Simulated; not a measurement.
# TaTi: the cost of one run

Program: an electronic-structure code. Level of theory: DFT PBE, scalar-relativistic, plane waves, PAW. These are calculated values, not measurements.

**1. The system as given**

The structure is tetragonal, space group P4/mmm (No. 123). The conventional cell has a = 2.735 Å, b = 2.735 Å, c = 3.673 Å, α = 90.00°, β = 90.00°, γ = 90.00°. Ti (site symmetry 4/mmm) is surrounded by 8 Ta at 2.67 Å and 4 Ti at 2.74 Å. Ta (site symmetry 4/mmm) is surrounded by 8 Ti at 2.67 Å and 4 Ta at 2.74 Å.

As a file:

```
Ti Ta
1.0
     2.73527    0.00000    0.00000
     0.00000    2.73527    0.00000
     0.00000    0.00000    3.67339
Ti Ta
1 1
Cartesian
  1.3676 1.3676 1.8367
  0.0000 0.0000 0.0000
```

Recipe of the guess: species swapped into a database cell of TiHg (P4/mmm, No. 123), with Ta on the Hg sites. The dimensions are guesses.

**2. Probe: one point on a coarse mesh**

input.yaml reads:

```yaml
crystal:
  lattice:
    - [2.7352696, 0.0, 0.0]
    - [0.0, 2.7352696, 0.0]
    - [0.0, 0.0, 3.67338781]
  atoms:
    - { symbol: Ti, position: [0.5, 0.5, 0.5] }
    - { symbol: Ta, position: [0.0, 0.0, 0.0] }
basis:
  ecutwfc: 420
kpoints:
  mp_grid: { grid: [6, 6, 6] }
hamiltonian:
  xc: pbe
scf:
  occupations: { method: gaussian, width: 0.1 }
  lower_state_search: "off"
output:
  forces: true
  stress: true
  eigenvalues: true
```

Started as:

```
dft run input.yaml --threads 1 --pin off --max-ram 2560MiB --backend cpu --events-out ev --progress --plain --runs-dir out
```

Q: Estimate wall time and peak memory on 1 thread of Arm Neoverse V1, shared host.

About 1.3 s, with a peak of 0.29 GiB.
